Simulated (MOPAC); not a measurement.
# MNDO run of CH6GeO (SMILES C[O][GeH3])

What is the vertical ionisation energy of CH6GeO at MNDO? 

The calculation is run with MOPAC 23.2.5.

1 further run of the same task is left out (set aside as unsound or not needed).

## Step 1: The molecule

The species is CH6GeO (9 atoms), meant as a singlet with charge 0. SMILES: `C[O][GeH3]`. Geometry: optimised at MNDO.

Bond lengths: C1–O2 1.362 Å, O2–Ge3 1.800 Å, C1–H4 1.119 Å, C1–H5 1.123 Å, C1–H6 1.123 Å, Ge3–H7 1.486 Å, Ge3–H8 1.485 Å, Ge3–H9 1.486 Å. Some angles: C1–O2–Ge3 133.6°, O2–C1–H4 109.9°, O2–C1–H5 112.3°, O2–C1–H6 112.3°, O2–Ge3–H7 108.1°, O2–Ge3–H8 106.5°, O2–Ge3–H9 108.1°, H4–C1–H5 107.6°, H4–C1–H6 107.6°, H5–C1–H6 106.9°.

## Step 2: The harmonic vibrations at MNDO

Contents of mol.mop:

```
MNDO FORCE THERMO(298,398,100) THREADS=1 AUX(PRECISION=6)
CH6GeO charge 0
C[O][GeH3]
C     -0.535774 +1     0.968694 +1    -0.958435 +1
O     -0.558235 +1    -0.274692 +1    -0.402882 +1
Ge     0.423033 +1    -1.082202 +1     0.872558 +1
H     -1.337625 +1     1.054454 +1    -1.734180 +1
H      0.444857 +1     1.194620 +1    -1.457747 +1
H     -0.710471 +1     1.777900 +1    -0.199049 +1
H      1.842799 +1    -1.081645 +1     0.433084 +1
H     -0.116531 +1    -2.458806 +1     1.011764 +1
H      0.283650 +1    -0.299086 +1     2.128019 +1
```

Launch:

```console
mopac mol.mop
```

mol.out:

```text
MOPAC v23.2.5
MNDO CALCULATION RESULTS
[...]
           Empirical Formula: C H6 O Ge  =     9 atoms
      MOLECULAR POINT GROUP   :   Cs
[...]
 DIPOLE           X         Y         Z       TOTAL
 POINT-CHG.     0.633     1.184    -0.000     1.342
 HYBRID        -0.497    -0.043     0.000     0.499
 SUM            0.135     1.140    -0.000     1.148
          GRADIENT NORM =   0.00663
[...]
          ZERO POINT ENERGY      41.783 KCAL/MOL
[...]
 FREQUENCY            82.27         C 1 -- O 2         +20.5% (492.2%)      0.0%
[...]
 FREQUENCY           121.95         C 1 -- H 4         +33.9% (484.1%)      0.0%
[...]
 FREQUENCY          2115.21         Ge3 -- H 8         +35.5% ( 58.6%)     99.2%
[...]
 FREQUENCY          3162.82         C 1 -- H 6         +48.7% ( 72.1%)     97.7%
[...]
 FREQUENCY          3187.80         C 1 -- H 4         +42.3% ( 66.9%)     98.5%
[...]
 FREQUENCY          3268.15         C 1 -- H 4         +58.4% ( 74.3%)     98.7%
[...]
   TEMP. (K)   PARTITION FUNCTION   H.O.F.    ENTHALPY  HEAT CAPACITY ENTROPY
                                   KCAL/MOL   CAL/MOLE    CAL/K/MOL  CAL/K/MOL
 298.00  VIB.     0.1337D+02                  1683.4464    10.9917    10.8016
         ROT.     0.3985D+05                   888.2803     2.9808    24.0312
         INT.     0.5327D+06                  2571.7267    13.9725    34.8328
         TRA.     0.1065D+28                  1480.4672     4.9680    39.9076
         TOT.                      -50.676    4052.1939    18.9405    74.7404
 298.00  VIB.     0.1337D+02                  1683.4464    10.9917    10.8016
         ROT.     0.3985D+05                   888.2803     2.9808    24.0312
[...]
           FORCE CONSTANT IN CARTESIAN COORDINATES (Millidynes/A)
    ATOM   CHEMICAL       X               Y               Z
   NUMBER   SYMBOL  FORCE CONSTANT  FORCE CONSTANT  FORCE CONSTANT
      1       C       11.972813        8.822196        8.480388
      2       O       12.321915        2.939567        1.032825
      3      Ge        5.375984        4.997596        4.395607
      4       H        1.614783        5.203323        0.683072
      5       H        1.729381        1.726757        3.903904
      6       H        1.729191        1.726358        3.904492
      7       H        0.326495        1.010440        1.798793
      8       H        2.114267        0.760710        0.253614
      9       H        0.326463        1.010212        1.799053
[...]
 * JOB ENDED NORMALLY *
[...]
```

Wall time 0.13 s (1 thread of Arm Neoverse N1, shared host).

## Step 3: The doublet cation: the energy at MNDO

Contents of run.mop:

```
MNDO DOUBLET CHARGE=1 DISP 1SCF AUX(PRECISION=9) THREADS=1


C     -0.535774 +1     0.968694 +1    -0.958435 +1
O     -0.558235 +1    -0.274692 +1    -0.402882 +1
Ge     0.423033 +1    -1.082202 +1     0.872558 +1
H     -1.337625 +1     1.054454 +1    -1.734180 +1
H      0.444857 +1     1.194620 +1    -1.457747 +1
H     -0.710471 +1     1.777900 +1    -0.199049 +1
H      1.842799 +1    -1.081645 +1     0.433084 +1
H     -0.116531 +1    -2.458806 +1     1.011764 +1
H      0.283650 +1    -0.299086 +1     2.128019 +1
```

Launch:

```console
mopac run.mop
```

run.out:

```text
MOPAC v23.2.5
MNDO CALCULATION RESULTS
[...]
           Empirical Formula: C H6 O Ge  =     9 atoms
      MOLECULAR POINT GROUP   :   Cs
[...]
     SCF FIELD WAS ACHIEVED
[...]
                              SUM =        182.93533 KCAL/MOL = FINAL HEAT OF FORMATION
          TOTAL ENERGY            =       -605.55333 EV
          ELECTRONIC ENERGY       =      -1632.03409 EV
          CORE-CORE REPULSION     =       1026.48076 EV
          COSMO AREA              =        110.30 SQUARE ANGSTROMS
          COSMO VOLUME            =         96.93 CUBIC ANGSTROMS
          IONIZATION POTENTIAL    =         17.094448 EV
          ALPHA SOMO LUMO (EV)    =        -17.183 -4.808
          BETA  SOMO LUMO (EV)    =        -17.094 -9.379
          NO. OF ALPHA ELECTRONS  =         10
          NO. OF BETA  ELECTRONS  =          9
          MOLECULAR WEIGHT        =        106.6478         POINT GROUP:  Cs
[...]
                             CARTESIAN COORDINATES
   1    C       -0.535774000     0.968694000    -0.958435000
   2    O       -0.558235000    -0.274692000    -0.402882000
   3   Ge        0.423033000    -1.082202000     0.872558000
   4    H       -1.337625000     1.054454000    -1.734180000
   5    H        0.444857000     1.194620000    -1.457747000
   6    H       -0.710471000     1.777900000    -0.199049000
   7    H        1.842799000    -1.081645000     0.433084000
   8    H       -0.116531000    -2.458806000     1.011764000
   9    H        0.283650000    -0.299086000     2.128019000
           Empirical Formula: C H6 O Ge  =     9 atoms
      MOLECULAR POINT GROUP   :   Cs
[...]
              NET ATOMIC CHARGES AND DIPOLE CONTRIBUTIONS
  ATOM NO.   TYPE          CHARGE      No. of ELECS.   s-Pop       p-Pop
    1          C           0.111932        3.8881     1.23997     2.64810
    2          O          -0.203923        6.2039     1.81456     4.38936
    3         Ge           1.660641        2.3394     0.89400     1.44536
    4          H           0.089851        0.9101     0.91015
    5          H           0.132441        0.8676     0.86756
    6          H           0.132109        0.8679     0.86789
    7          H          -0.305527        1.3055     1.30553
    8          H          -0.312066        1.3121     1.31207
    9          H          -0.305459        1.3055     1.30546
 DIPOLE           X         Y         Z       TOTAL
 POINT-CHG.    -0.767     3.416    -2.289     4.183
 HYBRID        -0.128     0.372    -0.289     0.488
 SUM           -0.895     3.788    -2.579     4.669
[...]
                    (S**2)  =    0.757743
[...]
 * JOB ENDED NORMALLY *
[...]
```

It took 0.04 s on 1 thread of Arm Neoverse N1, shared host.

## Step 4: Outcome

At MNDO:

| quantity | value |
| --- | --- |
| run 2, MNDO: heat of formation | -50.7 kcal/mol |
| run 2, MNDO: lowest harmonic wavenumber | 82 cm⁻¹ |
| run 2, MNDO: highest harmonic wavenumber | 3268 cm⁻¹ |
| run 2, MNDO: zero-point energy | 174.8 kJ/mol |
| doublet cation: total energy | -22.25367 Eh |
| doublet cation: HOMO energy (over α and β) | -17.09 eV |
| doublet cation: LUMO energy (over α and β) | -9.38 eV |
| doublet cation: heat of formation | 182.9 kcal/mol |
| doublet cation: ⟨S²⟩ | 0.758 |
| vertical ionisation energy (to the doublet cation) | 10.130 eV |

The vertical ionisation energy comes to 10.13 eV (977 kJ/mol). All 21 modes (run 2, MNDO) are real, so the shape is a minimum at this level.
